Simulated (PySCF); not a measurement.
# C7H3F3: runs on many settings

Aim: see how C7H3F3 (`C#CC#CC(=C)C(F)(F)F`) answers to the choice of functional, basis, grid and SCF options.

Programs: PySCF 2.14.0, with density-fitted response routines of our own. Each step states its level of theory. These are calculated values for one molecule, in the gas phase or a continuum, unless marked as measured. Atoms are numbered from 0 throughout.

## (1) The starting structure

13 atoms, charge 0, multiplicity 1; geometry from: GFN2-xTB.

Bonds of the start (Å): C0–C1 1.21, C1–C2 1.35, C2–C3 1.21, C3–C4 1.41, C4–C5 1.33, C4–C6 1.51, C6–F7 1.34, C6–F8 1.34, C6–F9 1.34, C0–H10 1.05, C5–H11 1.08, C5–H12 1.08.

## (2) Nuclear shieldings: PBE0/pcSseg-1

The job: settings as JSON, then the geometry in Å.

```
{"job": {"kind": "nmr", "xc": "PBE0", "basis": "pcSseg-1"}, "charge": 0, "multiplicity": 1}
C      2.173803    -3.112769     1.741611
C      1.490041    -2.244449     1.260206
C      0.722615    -1.268954     0.719167
C      0.008875    -0.418150     0.234409
C     -0.762964     0.612997    -0.329758
C     -2.055189     0.511574    -0.638792
C      0.008340     1.892522    -0.568615
F      1.044817     1.707453    -1.403612
F      0.521280     2.391967     0.568667
F     -0.743204     2.862836    -1.105830
H      2.773618    -3.864358     2.160001
H     -2.589810    -0.404854    -0.463298
H     -2.596612     1.334672    -1.070476
```

With the program's defaults for keys left out, this is: GIAO PBE0/pcSseg-1 NMR shielding, non-relativistic, gas phase.

The run is started by

```sh
> OMP_NUM_THREADS=1 python probes_run.py task.json out
```

The driver reads the jobs from task.json and runs them one after another.

The log of the run:

```text
coarse grid: 12720 points
cycle   1  E = -567.0448328645  dE =  1.826e+00  |g| = 9.231e-01  |ddm| = 4.043e+00
cycle   2  E = -566.8815803082  dE =  1.633e-01  |g| = 1.397e+00  |ddm| = 1.670e+00
cycle   3  E = -567.1882079718  dE = -3.066e-01  |g| = 1.748e-01  |ddm| = 1.017e+00
cycle   4  E = -567.1925724102  dE = -4.364e-03  |g| = 1.173e-01  |ddm| = 2.239e-01
cycle   5  E = -567.1960684106  dE = -3.496e-03  |g| = 2.295e-02  |ddm| = 9.696e-02
cycle   6  E = -567.1961860772  dE = -1.177e-04  |g| = 7.957e-03  |ddm| = 2.632e-02
cycle   7  E = -567.1962018837  dE = -1.581e-05  |g| = 2.466e-03  |ddm| = 7.541e-03
cycle   8  E = -567.1962031905  dE = -1.307e-06  |g| = 8.883e-04  |ddm| = 2.415e-03
final grid: 129384 points
cycle   9  E = -567.2775898203  dE = -4.683e-05  |g| = 6.413e-03  |ddm| = 1.108e-01
cycle  10  E = -567.2775825067  dE =  7.314e-06  |g| = 9.023e-03  |ddm| = 1.509e-02
cycle  11  E = -567.2775979762  dE = -1.547e-05  |g| = 2.115e-03  |ddm| = 7.914e-03
cycle  12  E = -567.2775990283  dE = -1.052e-06  |g| = 7.111e-04  |ddm| = 1.937e-03
cycle  13  E = -567.2775991601  dE = -1.318e-07  |g| = 1.343e-04  |ddm| = 6.546e-04
cycle  14  E = -567.2775991632  dE = -3.121e-09  |g| = 6.597e-05  |ddm| = 1.430e-04
cycle  15  E = -567.2775991642  dE = -9.916e-10  |g| = 2.037e-05  |ddm| = 6.062e-05
converged SCF energy = -567.2775991642

GIAO shielding tensors (ppm)
atom      isotropic    diamagn.    paramagn.     s11        s22        s33       span
  0 C      102.827     262.724    -159.897     32.238     33.329    242.914    210.676
  1 C      114.052     248.085    -134.033     24.127     25.120    292.910    268.783
  2 C       95.670     246.873    -151.203     28.457     43.039    215.514    187.057
  3 C      115.638     252.525    -136.887     16.740     20.918    309.256    292.516
  4 C       57.432     266.138    -208.707    -46.583     78.691    140.187    186.770
  5 C       46.647     249.115    -202.468    -79.837     50.618    169.160    248.997
  6 C       55.546     240.698    -185.152     49.254     55.544     61.840     12.586
  7 F      244.734     474.554    -229.820    163.457    237.449    333.297    169.840
  8 F      244.777     474.204    -229.427    163.517    237.446    333.369    169.852
  9 F      264.564     470.356    -205.792    183.510    263.463    346.719    163.209
 10 H       29.653      34.042      -4.389     24.852     24.916     39.192     14.340
 11 H       25.259      29.808      -4.549     21.359     24.472     29.946      8.587
 12 H       24.972      28.671      -3.698     20.993     23.790     30.135      9.142
```

Run time: 23 s. Hardware: 1 thread of Arm Neoverse V2, shared host; peak memory 0.82 GiB.

The references, computed at this level on geometries of the same kind, shield at (ppm): 1H TMS 31.72, 13C TMS 186.9, 19F CFCl3 170.9. Their shielding less the atom's gives the shift. The references are single molecules in the gas phase, so shifts against H2O, NH3, PH3, H3PO4 or CFCl3 are not on the usual liquid scales and can be off by tens of ppm. Atoms listed in one row are averaged.

```
     atoms                           environment  σ (ppm)  δ (ppm)  δ scaled to CDCl3
        C5                  terminal =CH2 carbon     46.6    140.3              135.0
        C6                            CF3 carbon     55.5    131.4              126.3
        C4       fully substituted alkene carbon     57.4    129.5              124.5
        C2                         alkyne carbon     95.7     91.3               87.2
        C0                terminal alkyne carbon    102.8     84.1               80.2
        C1                         alkyne carbon    114.1     72.9               69.2
        C3                         alkyne carbon    115.6     71.3               67.7
       H12    hydrogen on a terminal =CH2 carbon    24.97     6.74               6.46
       H11    hydrogen on a terminal =CH2 carbon    25.26     6.46               6.19
       H10  hydrogen on a terminal alkyne carbon    29.65     2.06               2.05
F7, F8, F9               fluorine of a CF3 group    251.4    -80.4                  –
```

The scaled column applies a straight-line fit of computed shieldings to shifts measured in CDCl3; 19F shifts take a fit of their own (root-mean-square error 0.16 ppm for H, 1.9 ppm for C).

Charges from the same density, by scheme (e):

```
     atoms  Mulliken    IAO  Hirshfeld  ESP fit
        C0     -0.35  -0.18      -0.06    -0.38
        C1      0.25  -0.03      -0.03     0.09
        C2      0.11  -0.02      -0.02    -0.03
        C3      0.18  -0.02      -0.03    -0.07
        C4     -0.66  -0.06      -0.02     0.01
        C5      0.03  -0.25      -0.06    -0.34
        C6      0.90   0.81       0.26     0.55
F7, F8, F9     -0.26  -0.28      -0.09    -0.18
```

Mayer bond orders: C0–C1 2.24, C1–C2 0.96, C2–C3 1.98, C3–C4 1.00, C4–C5 1.93, C4–C6 1.02, C6–F7 1.01, C6–F8 1.01, C6–F9 0.99.

## (3) Excited states and response: PBE0/def2-SVPD

Same as in step 2 but for these lines:

```diff
@@ -1,2 +1,2 @@
-{"job": {"kind": "nmr", "xc": "PBE0", "basis": "pcSseg-1"}, "charge": 0, "multiplicity": 1}
+{"job": {"kind": "uv", "xc": "PBE0", "basis": "def2-SVPD", "nstates": 6, "ntriplets": 2}, "charge": 0, "multiplicity": 1}
 C      2.173803    -3.112769     1.741611
```

Method: TDDFT PBE0/def2-SVPD, vertical, gas phase, core orbitals frozen in the response.

The log of the run:

```text
coarse grid: 12720 points
cycle   1  E = -566.7095140684  dE =  1.752e+00  |g| = 8.689e-01  |ddm| = 2.174e+01
cycle   2  E = -566.5613738230  dE =  1.481e-01  |g| = 1.300e+00  |ddm| = 6.265e+00
cycle   3  E = -566.8432678906  dE = -2.819e-01  |g| = 1.722e-01  |ddm| = 2.487e+00
cycle   4  E = -566.8479912245  dE = -4.723e-03  |g| = 1.077e-01  |ddm| = 5.257e-01
cycle   5  E = -566.8509700397  dE = -2.979e-03  |g| = 2.212e-02  |ddm| = 3.205e-01
cycle   6  E = -566.8510850395  dE = -1.150e-04  |g| = 7.723e-03  |ddm| = 1.545e-01
cycle   7  E = -566.8511003154  dE = -1.528e-05  |g| = 2.423e-03  |ddm| = 2.633e-02
cycle   8  E = -566.8511016281  dE = -1.313e-06  |g| = 8.323e-04  |ddm| = 7.633e-03
final grid: 129384 points
cycle   9  E = -566.9330479263  dE = -3.897e-05  |g| = 6.530e-03  |ddm| = 3.889e-01
cycle  10  E = -566.9330397844  dE =  8.142e-06  |g| = 9.256e-03  |ddm| = 7.065e-02
cycle  11  E = -566.9330564143  dE = -1.663e-05  |g| = 2.070e-03  |ddm| = 2.145e-02
cycle  12  E = -566.9330574875  dE = -1.073e-06  |g| = 6.265e-04  |ddm| = 7.736e-03
cycle  13  E = -566.9330575934  dE = -1.059e-07  |g| = 1.055e-04  |ddm| = 1.935e-03
cycle  14  E = -566.9330575953  dE = -1.824e-09  |g| = 6.304e-05  |ddm| = 5.169e-04
cycle  15  E = -566.9330575962  dE = -9.554e-10  |g| = 1.841e-05  |ddm| = 1.826e-04
converged SCF energy = -566.9330575962

Static polarisability (au): isotropic 96.357, principal 52.975 68.166 167.930

Singlet excitations
state   eV       nm        f      main configurations
  1   4.0932    302.9   0.00000   H-1->L 0.95
  2   4.4132    280.9   0.15173   H->L 0.71, H-1->L+1 0.25
  3   4.5643    271.6   0.00000   H->L+1 0.96
  4   6.0806    203.9   0.59094   H->L+2 0.42, H-1->L+1 0.36, H->L 0.19
  5   6.4146    193.3   0.00000   H-1->L+2 0.63, H-3->L 0.30
  6   6.5652    188.9   0.21385   H-2->L 0.76, H->L+2 0.11

Triplet excitations (Tamm-Dancoff, eV): 2.8694 3.7580
```

Run time: 44 s. Hardware: 1 thread of Arm Neoverse V2, shared host; peak memory 0.9 GiB.

The orbitals next to the gap, with their largest atomic shares:

```
orbital      eV                      atoms
 HOMO−3  -10.46  C1 30 %, C2 28 %, C0 18 %
 HOMO−2   -9.63  C1 22 %, C4 21 %, C0 17 %
 HOMO−1   -7.85  C0 26 %, C3 24 %, C1 20 %
   HOMO   -7.43  C0 19 %, C3 19 %, C2 18 %
   LUMO   -2.23  C5 28 %, C4 17 %, C2 12 %
 LUMO+1   -1.16  C0 24 %, C3 21 %, C1 19 %
 LUMO+2    0.23  C0 18 %, C4 16 %, C1 16 %
```

With each of the 6 states as a Gaussian band of 0.4 eV half-width at 1/e, the curve within the window shown has maxima at 281 nm (ε 6,100), 203 nm (ε 26,000) L/(mol cm). Beyond the last state computed it falls off for lack of states. The curve at chosen wavelengths:

```
 nm  ε (L/mol/cm)
181          5444
188         12733
195         20955
202         26165
209         22056
216         12257
223          4706
230          1339
237           375
244           403
251          1039
258          2262
265          3862
271          5143
278          6036
285          6021
292          5221
299          4014
306          2781
313          1763
320          1035
327           569
334           296
341           147
348            70
355            32
```

Ground-state properties from the same run:

```
           property  computed
  dipole moment (D)      2.52
polarisability (Å³)     14.28
 HOMO–LUMO gap (eV)      5.20
      −ε(HOMO) (eV)      7.43
```

## (4) Nuclear shieldings: BP86/pcSseg-1

Same as in step 3 but for these lines:

```diff
@@ -1,2 +1,2 @@
-{"job": {"kind": "uv", "xc": "PBE0", "basis": "def2-SVPD", "nstates": 6, "ntriplets": 2}, "charge": 0, "multiplicity": 1}
+{"job": {"kind": "nmr", "xc": "BP86", "basis": "pcSseg-1", "pop": true}, "charge": 0, "multiplicity": 1}
 C      2.173803    -3.112769     1.741611
```

Level: GIAO BP86/pcSseg-1 NMR shielding, non-relativistic, gas phase.

The log of the run:

```text
coarse grid: 12720 points
cycle   1  E = -567.6071616787  dE =  1.597e+00  |g| = 9.845e-01  |ddm| = 4.143e+00
cycle   2  E = -567.2004800329  dE =  4.067e-01  |g| = 1.875e+00  |ddm| = 2.178e+00
cycle   3  E = -567.7477502554  dE = -5.473e-01  |g| = 3.510e-01  |ddm| = 1.550e+00
cycle   4  E = -567.7661740248  dE = -1.842e-02  |g| = 2.369e-01  |ddm| = 4.579e-01
cycle   5  E = -567.7814527942  dE = -1.528e-02  |g| = 6.141e-02  |ddm| = 2.174e-01
cycle   6  E = -567.7820674351  dE = -6.146e-04  |g| = 4.013e-02  |ddm| = 8.068e-02
cycle   7  E = -567.7824891768  dE = -4.217e-04  |g| = 8.378e-03  |ddm| = 3.363e-02
cycle   8  E = -567.7825019228  dE = -1.275e-05  |g| = 4.662e-03  |ddm| = 9.942e-03
cycle   9  E = -567.7825074651  dE = -5.542e-06  |g| = 1.223e-03  |ddm| = 4.560e-03
final grid: 129384 points
cycle  10  E = -567.8917763209  dE = -5.925e-05  |g| = 5.516e-03  |ddm| = 1.205e-01
cycle  11  E = -567.8917359150  dE =  4.041e-05  |g| = 1.301e-02  |ddm| = 1.525e-02
cycle  12  E = -567.8917814716  dE = -4.556e-05  |g| = 2.980e-03  |ddm| = 1.293e-02
cycle  13  E = -567.8917836497  dE = -2.178e-06  |g| = 8.018e-04  |ddm| = 2.762e-03
cycle  14  E = -567.8917837844  dE = -1.347e-07  |g| = 3.654e-04  |ddm| = 1.052e-03
cycle  15  E = -567.8917838165  dE = -3.209e-08  |g| = 8.589e-05  |ddm| = 3.457e-04
cycle  16  E = -567.8917838176  dE = -1.096e-09  |g| = 4.810e-05  |ddm| = 9.656e-05
cycle  17  E = -567.8917838180  dE = -4.870e-10  |g| = 2.294e-05  |ddm| = 5.330e-05
converged SCF energy = -567.8917838180

GIAO shielding tensors (ppm)
atom      isotropic    diamagn.    paramagn.     s11        s22        s33       span
  0 C      101.004     262.504    -161.500     32.379     32.576    238.057    205.678
  1 C      109.421     247.730    -138.309     20.180     21.193    286.890    266.711
  2 C       93.836     248.327    -154.491     26.898     40.458    214.152    187.254
  3 C      109.262     252.560    -143.298     12.942     17.370    297.474    284.532
  4 C       53.519     267.467    -213.948    -41.343     69.240    132.661    174.004
  5 C       46.501     248.757    -202.256    -73.758     49.331    163.929    237.688
  6 C       45.496     242.018    -196.522     36.098     46.597     53.791     17.693
  7 F      226.477     475.154    -248.677    147.362    219.911    312.158    164.796
  8 F      226.525     474.783    -248.258    147.425    219.908    312.242    164.818
  9 F      247.915     470.504    -222.589    169.887    244.759    329.098    159.212
 10 H       29.703      34.251      -4.548     25.113     25.166     38.829     13.716
 11 H       25.433      30.085      -4.652     21.618     24.836     29.844      8.226
 12 H       25.130      28.825      -3.695     21.192     24.134     30.063      8.871
```

Wall time 33 s (1 thread of Arm Neoverse V2, shared host); peak memory 0.7 GiB.

Key values: δ C6 136.8, C5 135.8, C4 128.8, C2 88.5, H12 6.58, H11 6.27 ppm.

## (5) NMR shieldings: B97-D/3-21G in dimethylsulfoxide

Same as in step 4 but for these lines:

```diff
@@ -1,2 +1,2 @@
-{"job": {"kind": "nmr", "xc": "BP86", "basis": "pcSseg-1", "pop": true}, "charge": 0, "multiplicity": 1}
+{"job": {"kind": "nmr", "xc": "B97-D", "basis": "3-21G", "solvent": "dimethylsulfoxide", "pop": false, "scf": {"level_shift": 0.2}}, "charge": 0, "multiplicity": 1}
 C      2.173803    -3.112769     1.741611
```

With the program's defaults for keys left out, this is: GIAO B97-D/3-21G NMR shielding, non-relativistic, IEF-PCM dimethylsulfoxide.

The log of the run:

```text
final grid: 129384 points
cycle   1  E = -564.2727570250  dE =  1.467e+00  |g| = 1.004e+00  |ddm| = 5.169e+00
cycle   2  E = -564.1837329627  dE =  8.902e-02  |g| = 1.359e+00  |ddm| = 5.685e+00
cycle   3  E = -564.4661158270  dE = -2.824e-01  |g| = 2.633e-01  |ddm| = 2.521e+00
cycle   4  E = -564.4803808367  dE = -1.427e-02  |g| = 4.634e-02  |ddm| = 5.347e-01
cycle   5  E = -564.4807663224  dE = -3.855e-04  |g| = 1.285e-02  |ddm| = 1.016e-01
cycle   6  E = -564.4808062333  dE = -3.991e-05  |g| = 3.638e-03  |ddm| = 1.681e-02
cycle   7  E = -564.4808082546  dE = -2.021e-06  |g| = 1.172e-03  |ddm| = 8.086e-03
cycle   8  E = -564.4808085725  dE = -3.179e-07  |g| = 3.887e-04  |ddm| = 2.137e-03
cycle   9  E = -564.4808086156  dE = -4.302e-08  |g| = 6.788e-05  |ddm| = 4.739e-04
cycle  10  E = -564.4808086172  dE = -1.642e-09  |g| = 3.460e-05  |ddm| = 1.371e-04
cycle  11  E = -564.4808086175  dE = -3.126e-10  |g| = 1.024e-05  |ddm| = 6.170e-05
level shift removed, Fock matrix diagonalised once more
converged SCF energy = -564.4808086175

GIAO shielding tensors (ppm)
atom      isotropic    diamagn.    paramagn.     s11        s22        s33       span
  0 C      134.553     271.144    -136.591     77.402     78.469    247.788    170.386
  1 C      144.571     260.643    -116.072     73.371     74.218    286.123    212.752
  2 C      131.752     274.200    -142.447     76.052     87.229    231.975    155.923
  3 C      141.496     276.454    -134.958     64.258     67.380    292.850    228.592
  4 C       98.906     246.915    -148.009     27.282    113.112    156.324    129.042
  5 C       84.699     250.662    -165.963    -14.041     81.545    186.592    200.633
  6 C       80.448     241.129    -160.682     71.446     81.833     88.063     16.617
  7 F      279.238     474.125    -194.887    226.161    277.577    333.976    107.815
  8 F      279.252     473.692    -194.440    226.176    277.525    334.055    107.879
  9 F      300.495     471.167    -170.671    246.499    297.489    357.498    110.999
 10 H       30.460      28.769       1.691     26.060     26.116     39.204     13.145
 11 H       26.628      28.940      -2.312     22.943     25.980     30.962      8.020
 12 H       26.455      29.121      -2.666     22.942     25.493     30.931      7.988
```

It took 7.7 s on 1 thread of Arm Neoverse V2, shared host; peak memory 0.63 GiB.

This run: σ C6 80.4, C5 84.7, C4 98.9, C2 131.8, H12 26.46, H11 26.63 ppm.

[end of part 1 of 2]
